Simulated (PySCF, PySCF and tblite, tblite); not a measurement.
# 3-aminobenzaldehyde (C₇H₇NO): a path driven as rotation about a bond, and NMR exchange, part 2 of 2

PySCF and tblite. Atoms count from 0.

## 10. Shieldings, start: PBE0/def2-SVP

Job settings and geometry (Å):

```
{"job": {"kind": "nmr", "xc": "PBE0", "basis": "def2-SVP", "pop": false}, "charge": 0, "multiplicity": 1}
N      2.238984    -1.186066    -0.626949
C      1.178922    -0.401907    -0.241506
C      1.371979     0.938066     0.111245
C      0.297799     1.747048     0.431808
C     -0.990542     1.246025     0.412243
C     -1.200921    -0.088642     0.064005
C     -2.556620    -0.643898     0.041212
O     -2.845487    -1.782021    -0.232783
C     -0.120348    -0.903309    -0.259563
H      2.092098    -2.181428    -0.634195
H      3.159562    -0.885754    -0.353926
H      2.375931     1.337897     0.128570
H      0.472138     2.778284     0.701279
H     -1.830355     1.875592     0.664682
H     -3.342294     0.092036     0.309001
H     -0.308445    -1.932980    -0.526535
```

Output:

```text
coarse grid: 14096 points
cycle   1  E = -399.9875856012  dE =  1.680e+00  |g| = 7.844e-01  |ddm| = 5.020e+00
cycle   2  E = -399.6163387830  dE =  3.712e-01  |g| = 1.569e+00  |ddm| = 3.401e+00
cycle   3  E = -400.1140178969  dE = -4.977e-01  |g| = 1.796e-01  |ddm| = 2.640e+00
cycle   4  E = -400.1212439962  dE = -7.226e-03  |g| = 6.987e-02  |ddm| = 3.219e-01
cycle   5  E = -400.1222698357  dE = -1.026e-03  |g| = 2.872e-02  |ddm| = 1.082e-01
cycle   6  E = -400.1224808514  dE = -2.110e-04  |g| = 6.760e-03  |ddm| = 3.728e-02
cycle   7  E = -400.1224929724  dE = -1.212e-05  |g| = 1.993e-03  |ddm| = 1.038e-02
cycle   8  E = -400.1224938953  dE = -9.228e-07  |g| = 5.255e-04  |ddm| = 3.501e-03
final grid: 138264 points
cycle   9  E = -400.1814303591  dE = -2.182e-05  |g| = 1.107e-02  |ddm| = 4.781e-02
cycle  10  E = -400.1813746353  dE =  5.572e-05  |g| = 2.001e-02  |ddm| = 3.645e-02
cycle  11  E = -400.1814564150  dE = -8.178e-05  |g| = 2.740e-03  |ddm| = 2.600e-02
cycle  12  E = -400.1814580121  dE = -1.597e-06  |g| = 3.307e-04  |ddm| = 3.192e-03
cycle  13  E = -400.1814580356  dE = -2.348e-08  |g| = 1.620e-04  |ddm| = 6.267e-04
cycle  14  E = -400.1814580426  dE = -7.056e-09  |g| = 4.441e-05  |ddm| = 2.437e-04
cycle  15  E = -400.1814580431  dE = -4.818e-10  |g| = 1.127e-05  |ddm| = 5.641e-05
converged SCF energy = -400.1814580431

GIAO shielding tensors (ppm)
atom      isotropic    diamagn.    paramagn.     s11        s22        s33       span
  0 N      202.321     308.043    -105.722    171.229    179.938    255.798     84.569
  1 C       52.073     259.314    -207.241    -31.120     22.724    164.614    195.734
  2 C       80.569     251.896    -171.326     -1.003     67.970    174.741    175.744
  3 C       68.317     251.143    -182.827    -32.823     50.858    186.915    219.738
  4 C       74.484     252.679    -178.195    -13.883     50.762    186.574    200.457
  5 C       60.327     261.322    -200.994    -23.733     28.237    176.478    200.212
  6 C        8.518     247.523    -239.005    -68.566     -3.497     97.617    166.183
  7 O     -282.049     397.726    -679.775   -889.769   -353.115    396.738   1286.507
  8 C       86.363     254.546    -168.183     10.184     64.779    184.126    173.942
  9 H       28.481      31.103      -2.622     21.244     27.512     36.686     15.442
 10 H       28.611      30.174      -1.563     21.552     27.555     36.726     15.173
 11 H       25.148      32.923      -7.775     21.588     24.684     29.171      7.583
 12 H       24.439      30.699      -6.260     21.382     24.494     27.441      6.059
 13 H       24.944      33.074      -8.130     22.723     24.953     27.157      4.434
 14 H       21.965      27.686      -5.720     19.503     22.025     24.367      4.863
 15 H       24.438      36.085     -11.647     19.903     24.462     28.950      9.047
```

It took 39 s on 1 thread of AMD EPYC, shared host; peak memory 0.77 GiB.

This run: HOMO -6.17 eV, LUMO -1.55 eV; dipole 3.84 D.

## 11. Single-point energy, saddle of leg 1: PBE0/def2-SVP

Job settings and geometry (Å):

```
{"job": {"kind": "sp", "xc": "PBE0", "basis": "def2-SVP", "pop": false}, "charge": 0, "multiplicity": 1}
N      2.226718    -1.133120    -0.754381
C      1.175378    -0.376967    -0.287946
C      1.379859     0.929640     0.160230
C      0.312047     1.705449     0.562887
C     -0.978784     1.204877     0.529922
C     -1.192862    -0.094082     0.083533
C     -2.572326    -0.643196     0.031318
O     -3.134704    -1.218287     0.919880
C     -0.126152    -0.879261    -0.322183
H      2.081407    -2.127965    -0.805457
H      3.148800    -0.853468    -0.462864
H      2.384274     1.326611     0.189755
H      0.485341     2.712569     0.911880
H     -1.812519     1.809332     0.851789
H     -3.077269    -0.471780    -0.945661
H     -0.299209    -1.890352    -0.662701
```

Output:

```text
coarse grid: 14096 points
cycle   1  E = -399.9644732251  dE =  1.695e+00  |g| = 8.032e-01  |ddm| = 5.023e+00
cycle   2  E = -399.5858967227  dE =  3.786e-01  |g| = 1.599e+00  |ddm| = 2.288e+00
cycle   3  E = -400.0983108844  dE = -5.124e-01  |g| = 1.755e-01  |ddm| = 1.613e+00
cycle   4  E = -400.1051760745  dE = -6.865e-03  |g| = 6.826e-02  |ddm| = 2.862e-01
cycle   5  E = -400.1061219254  dE = -9.459e-04  |g| = 2.866e-02  |ddm| = 9.789e-02
cycle   6  E = -400.1063332142  dE = -2.113e-04  |g| = 6.301e-03  |ddm| = 3.644e-02
cycle   7  E = -400.1063431255  dE = -9.911e-06  |g| = 1.810e-03  |ddm| = 8.956e-03
final grid: 138264 points
cycle   8  E = -400.1654165116  dE = -1.341e-05  |g| = 1.265e-02  |ddm| = 4.336e-02
cycle   9  E = -400.1653416341  dE =  7.488e-05  |g| = 2.320e-02  |ddm| = 3.206e-02
cycle  10  E = -400.1654496857  dE = -1.081e-04  |g| = 2.794e-03  |ddm| = 2.074e-02
cycle  11  E = -400.1654514476  dE = -1.762e-06  |g| = 3.452e-04  |ddm| = 2.953e-03
cycle  12  E = -400.1654514740  dE = -2.643e-08  |g| = 1.694e-04  |ddm| = 6.463e-04
cycle  13  E = -400.1654514820  dE = -7.983e-09  |g| = 3.349e-05  |ddm| = 2.398e-04
cycle  14  E = -400.1654514822  dE = -2.520e-10  |g| = 1.356e-05  |ddm| = 5.500e-05
converged SCF energy = -400.1654514822
```

Run time: 20 s. Hardware: 1 thread of AMD EPYC, shared host; peak memory 0.6 GiB.

This run: HOMO -6.08 eV, LUMO -0.59 eV; dipole 3.56 D.

## 12. Shieldings, end: PBE0/def2-SVP

Job settings and geometry (Å):

```
{"job": {"kind": "nmr", "xc": "PBE0", "basis": "def2-SVP", "pop": false}, "charge": 0, "multiplicity": 1}
N      2.207130    -1.063194    -0.888478
C      1.162708    -0.352488    -0.343411
C      1.376613     0.912824     0.213152
C      0.319758     1.660611     0.697723
C     -0.970056     1.168202     0.642952
C     -1.202043    -0.092959     0.091543
C     -2.566182    -0.625036     0.031253
O     -3.556338    -0.069079     0.435049
C     -0.139040    -0.845993    -0.397245
H      2.062060    -2.048363    -1.033888
H      3.135773    -0.805710    -0.598659
H      2.383690     1.302359     0.258479
H      0.508762     2.634796     1.123553
H     -1.807932     1.734402     1.017968
H     -2.631568    -1.629987    -0.436056
H     -0.322783    -1.822474    -0.824202
```

Output:

```text
coarse grid: 14096 points
cycle   1  E = -399.9834701590  dE =  1.681e+00  |g| = 7.890e-01  |ddm| = 5.013e+00
cycle   2  E = -399.5859172506  dE =  3.976e-01  |g| = 1.605e+00  |ddm| = 3.475e+00
cycle   3  E = -400.1130815336  dE = -5.272e-01  |g| = 1.775e-01  |ddm| = 2.711e+00
cycle   4  E = -400.1202071556  dE = -7.126e-03  |g| = 6.530e-02  |ddm| = 3.130e-01
cycle   5  E = -400.1211400943  dE = -9.329e-04  |g| = 2.083e-02  |ddm| = 1.000e-01
cycle   6  E = -400.1212409672  dE = -1.009e-04  |g| = 6.957e-03  |ddm| = 2.805e-02
cycle   7  E = -400.1212534944  dE = -1.253e-05  |g| = 2.124e-03  |ddm| = 1.036e-02
cycle   8  E = -400.1212546288  dE = -1.134e-06  |g| = 5.614e-04  |ddm| = 3.759e-03
final grid: 138264 points
cycle   9  E = -400.1804584014  dE = -1.925e-05  |g| = 1.157e-02  |ddm| = 4.958e-02
cycle  10  E = -400.1803946496  dE =  6.375e-05  |g| = 2.128e-02  |ddm| = 3.819e-02
cycle  11  E = -400.1804866235  dE = -9.197e-05  |g| = 2.726e-03  |ddm| = 2.713e-02
cycle  12  E = -400.1804882280  dE = -1.605e-06  |g| = 3.202e-04  |ddm| = 3.203e-03
cycle  13  E = -400.1804882502  dE = -2.216e-08  |g| = 1.491e-04  |ddm| = 5.790e-04
cycle  14  E = -400.1804882560  dE = -5.839e-09  |g| = 4.574e-05  |ddm| = 2.448e-04
cycle  15  E = -400.1804882566  dE = -5.269e-10  |g| = 1.269e-05  |ddm| = 6.228e-05
converged SCF energy = -400.1804882566

GIAO shielding tensors (ppm)
atom      isotropic    diamagn.    paramagn.     s11        s22        s33       span
  0 N      202.851     307.803    -104.952    172.658    179.371    256.526     83.868
  1 C       52.150     258.370    -206.220    -31.960     23.714    164.696    196.656
  2 C       80.926     251.890    -170.963     -0.731     68.941    174.570    175.300
  3 C       67.833     251.653    -183.819    -33.034     49.383    187.151    220.185
  4 C       80.235     251.274    -171.039    -12.244     56.096    196.853    209.097
  5 C       60.503     260.272    -199.769    -23.377     28.301    176.584    199.960
  6 C        8.687     249.060    -240.373    -69.322     -0.695     96.080    165.402
  7 O     -287.594     392.528    -680.122   -898.863   -357.806    393.887   1292.750
  8 C       79.577     255.418    -175.841      7.239     57.390    174.101    166.862
  9 H       28.592      30.882      -2.290     21.581     27.553     36.642     15.060
 10 H       28.603      30.057      -1.454     21.598     27.510     36.702     15.105
 11 H       25.147      32.908      -7.761     21.571     24.698     29.173      7.603
 12 H       24.430      30.885      -6.455     21.131     24.613     27.547      6.416
 13 H       24.251      33.236      -8.985     20.288     24.917     27.548      7.260
 14 H       21.971      28.796      -6.825     19.428     21.993     24.493      5.065
 15 H       25.124      35.811     -10.687     22.373     24.365     28.633      6.260
```

It took 40 s on 1 thread of AMD EPYC, shared host; peak memory 0.77 GiB.

Key values: HOMO -6.16 eV, LUMO -1.53 eV; dipole 4.97 D.

## 13. Second level: PBE0/def2-SVP + D3(BJ)

Job settings and geometry (Å):

```
{"job": {"smiles": "Nc1cccc(C=O)c1", "charge": 0, "mult": 1, "motion": "rotation", "what": "aryl carbonyl or vinyl", "atoms": [5, 6], "drives": [{"terms": [["t", [4, 5, 6, 7], 0.25], ["t", [4, 5, 6, 14], 0.25], ["t", [8, 5, 6, 7], 0.25], ["t", [8, 5, 6, 14], 0.25]], "by": 180, "n": 12}], "study": "path", "level": {"kind": "nmr", "xc": "PBE0", "basis": "def2-SVP", "wide": true}, "fields": [80, 600, 800], "first": 2, "seed": 875, "kind": "pathvar"}, "charge": 0, "multiplicity": 1}
N      2.238984    -1.186066    -0.626949
C      1.178922    -0.401907    -0.241506
C      1.371979     0.938066     0.111245
C      0.297799     1.747048     0.431808
C     -0.990542     1.246025     0.412243
C     -1.200921    -0.088642     0.064005
C     -2.556620    -0.643898     0.041212
O     -2.845487    -1.782021    -0.232783
C     -0.120348    -0.903309    -0.259563
H      2.092098    -2.181428    -0.634195
H      3.159562    -0.885754    -0.353926
H      2.375931     1.337897     0.128570
H      0.472138     2.778284     0.701279
H     -1.830355     1.875592     0.664682
H     -3.342294     0.092036     0.309001
H     -0.308445    -1.932980    -0.526535
```

Output:

```text
stationary points (kcal/mol above the start)
  n  kind          group   xTB      DFT    lowest mode
  0  minimum      C1       0.00     0.00      99.7
  1  saddle       C1       5.84    10.06    -141.1
  2  minimum      C1       0.38     0.61      91.0

GFN2-xTB energies: T/K, barrier G, reaction G (kcal/mol), k forward, k back (1/s)
 150.00     5.53     0.38   2.74e+04   9.73e+04
 200.00     5.59     0.38   3.24e+06   8.51e+06
 250.00     5.67     0.39   5.79e+07   1.27e+08
 298.15     5.75     0.40   3.77e+08   7.38e+08
 350.00     5.86     0.41    1.6e+09   2.88e+09
 400.00     5.97     0.42   4.56e+09   7.69e+09
 500.00     6.22     0.43   1.99e+10   3.08e+10

PBE0/pcSseg-1 + D3(BJ) energies: T/K, barrier G, reaction G (kcal/mol), k forward, k back (1/s)
 150.00     9.57     0.63     0.0351      0.287
 200.00     9.64     0.63        123        606
 250.00     9.71     0.64   1.68e+04   6.11e+04
 298.15     9.80     0.65   4.08e+05   1.22e+06
 350.00     9.90     0.66   4.78e+06   1.23e+07
 400.00    10.01     0.66   2.81e+07   6.49e+07
 500.00    10.27     0.68   3.39e+08   6.75e+08

PBE0/def2-SVP + D3(BJ) energies: T/K, barrier G, reaction G (kcal/mol), k forward, k back (1/s)
 150.00     9.75     0.61     0.0197       0.15
 200.00     9.81     0.61       79.7        372
 250.00     9.88     0.62   1.19e+04   4.13e+04
 298.15     9.97     0.63   3.05e+05   8.78e+05
 350.00    10.08     0.63   3.73e+06   9.28e+06
 400.00    10.19     0.64   2.26e+07   5.08e+07
 500.00    10.44     0.66   2.85e+08   5.55e+08
```

Run time: 4.8 min. Hardware: 1 thread of AMD EPYC, shared host; peak memory 0.86 GiB. This counts the runs that the step sums up.

Barriers by level (kcal/mol; entropies in cal/(mol K)). Zero-point and thermal terms come from xTB in every row. ΔG‡ leaves symmetry out; the rate counts one path; effective ΔG‡, where given, is the barrier that would give that rate by Eyring's equation alone:

```csv
level,ΔE‡,with zero-point,ΔH‡,ΔS‡,ΔG‡ (298 K),ΔE of reaction,k at 298 K (1/s),effective ΔG‡
GFN2-xTB,5.85,5.44,5.09,-2.2,5.75,0.38,3.8e+08,5.75
PBE0/pcSseg-1 + D3(BJ),9.89,9.49,9.14,-2.2,9.80,0.63,4.1e+05,9.80
PBE0/def2-SVP + D3(BJ),10.06,9.66,9.31,-2.2,9.97,0.61,3e+05,9.97
```

## 14. What came out

What follows sums up all 2 parts.

| quantity | value |
| --- | --- |
| barrier (PBE0/pcSseg-1 + D3(BJ)) | ΔE‡ 9.9, ΔG‡(298 K) 9.8 kcal/mol |
| barrier (GFN2-xTB) | ΔE‡ 5.8 kcal/mol |
| rate at 298 K | 4.1e+05 s⁻¹ |
| end of the path | 0.6 kcal/mol from the start |

The barrier is 9.9 kcal/mol at the DFT level (xTB: 5.8); with thermal terms and the count of paths the DFT value gives a rate of 4.1e+05 s⁻¹ at 298 K. An error of 1.4 kcal/mol changes that rate tenfold. PBE0/def2-SVP + D3(BJ) moves the barrier from 9.9 to 10.1 kcal/mol.
